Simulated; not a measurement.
Geometry optimisation, DFT PBE-D3(BJ), scalar-relativistic, plane waves, PAW.

input.yaml

```yaml
crystal:
  lattice:
    - [5.300472, 0.0, 0.0]
    - [2.650236, 4.590344, 0.0]
    - [0.0, 0.0, 17.409772]
  atoms:
    - { symbol: Mg, position: [0.0, 0.0, 0.05743901] }
    - { symbol: O, position: [0.33333341, 0.83333329, 0.11958539] }
    - { symbol: Mg, position: [3.0e-08, 0.49999998, 0.05743901] }
    - { symbol: O, position: [0.33333338, 0.33333332, 0.11958539] }
    - { symbol: Mg, position: [0.50000004, 0.0, 0.05743901] }
    - { symbol: O, position: [0.83333346, 0.83333329, 0.11958539] }
    - { symbol: Mg, position: [0.50000007, 0.49999998, 0.05743901] }
    - { symbol: O, position: [0.83333342, 0.33333332, 0.11958539] }
    - { symbol: Mg, position: [0.66666676, 0.66666663, 0.18173178] }
    - { symbol: O, position: [3.0e-08, 0.49999998, 0.24387816] }
    - { symbol: Mg, position: [0.66666673, 0.16666666, 0.18173178] }
    - { symbol: O, position: [0.0, 0.0, 0.24387816] }
    - { symbol: Mg, position: [0.16666672, 0.66666663, 0.18173178] }
    - { symbol: O, position: [0.50000007, 0.49999998, 0.24387816] }
    - { symbol: Mg, position: [0.16666669, 0.16666666, 0.18173178] }
    - { symbol: O, position: [0.50000004, 0.0, 0.24387816] }
    - { symbol: Mg, position: [0.33333338, 0.33333332, 0.30602455] }
    - { symbol: O, position: [0.66666673, 0.16666666, 0.36817093] }
    - { symbol: Mg, position: [0.33333341, 0.83333329, 0.30602455] }
    - { symbol: O, position: [0.66666676, 0.66666663, 0.36817093] }
    - { symbol: Mg, position: [0.83333342, 0.33333332, 0.30602455] }
    - { symbol: O, position: [0.16666669, 0.16666666, 0.36817093] }
    - { symbol: Mg, position: [0.83333346, 0.83333329, 0.30602455] }
    - { symbol: O, position: [0.16666672, 0.66666663, 0.36817093] }
    - { symbol: Si, position: [0.11111116, 0.61111108, 0.46754041] }
    - { symbol: Cl, position: [0.5555556, 0.05555555, 0.44686237] }
    - { symbol: Cl, position: [-0.23152911, 0.67994715, 0.5507121] }
basis:
  ecutwfc: 420.0
kpoints:
  mp_grid: { grid: [3, 3, 1] }
hamiltonian:
  xc: pbe
  dispersion: d3bj
  pseudopotentials: { kind: paw, paw: { folder: soft_1 } }
scf:
  occupations: { method: fermi_dirac, width: 0.02 }
  lower_state_search: "off"
relax:
  f_tol: 0.03
  max_steps: 60
  adjacent_minimum: "off"
  constraints: [{ sites: [0, 1, 2, 3, 4, 5, 6, 7] }]
```

Command:

```bash
$ dft run input.yaml --threads 4 --pin off --max-ram 10240MiB --backend cpu --events-out ev --progress --plain --runs-dir out
```

Where does it end, and by what steps?

It converged. The force dipped under the threshold on the way, but the program's further checks kept it going. Limits of this set-up: coarse k mesh, thin slab, slab without dipole correction, a typed lattice constant that wasn't relaxed here. After 13 steps the energy has fallen by 14.990 eV; Cl26 moved furthest, 1.40 Å. Joined: O20–Si25 (2.82 → 1.64 Å), Mg21–Si25 (3.80 → 2.63 Å), O22–Si25 (2.82 → 1.64 Å).

```csv
step,energy less start (eV),largest force component (eV/Å),accepted
0,0.0000,5.142,yes
1,-3.0603,4.009,yes
2,-5.8192,3.249,yes
3,-7.8272,4.158,yes
4,-10.2942,5.096,yes
5,-12.0872,3.723,yes
6,-13.3826,1.530,yes
7,-14.2410,1.065,yes
8,-14.6651,0.520,yes
9,-14.8728,0.297,yes
10,-14.9788,0.204,yes
11,-14.9895,0.108,yes
12,-14.9903,0.026,yes
13,-14.9903,0.026,yes
```

```xyz
27
Lattice="5.3005 0.0000 0.0000 2.6502 4.5903 0.0000 0.0000 0.0000 17.4098" Properties=species:S:1:pos:R:3
Mg 0.000 0.000 1.000
O 3.975 3.825 2.082
Mg 1.325 2.295 1.000
O 2.650 1.530 2.082
Mg 2.650 0.000 1.000
O 6.626 3.825 2.082
Mg 3.975 2.295 1.000
O 5.300 1.530 2.082
Mg 5.291 3.066 3.420
O 1.325 2.295 4.620
Mg 3.975 0.765 3.428
O 0.018 -0.010 4.675
Mg 2.659 3.066 3.420
O 3.975 2.316 4.675
Mg 1.325 0.754 3.420
O 2.632 -0.011 4.674
Mg 2.647 1.532 5.887
O 3.975 0.765 7.029
Mg 3.975 3.825 6.248
O 5.387 3.010 7.224
Mg 5.303 1.532 5.887
O 1.325 0.866 7.224
Mg 6.625 3.822 5.887
O 2.563 3.010 7.224
Si 1.325 2.295 8.034
Cl 3.975 0.765 8.738
Cl 1.325 2.295 10.049
```

Whether the end is a true minimum wasn't checked by a vibrational analysis.

Time of the run: 75 s on 4 threads of Intel(R) Xeon(R) Platinum 8488C (Sapphire Rapids), on a shared host, peak memory 1.4 GiB.
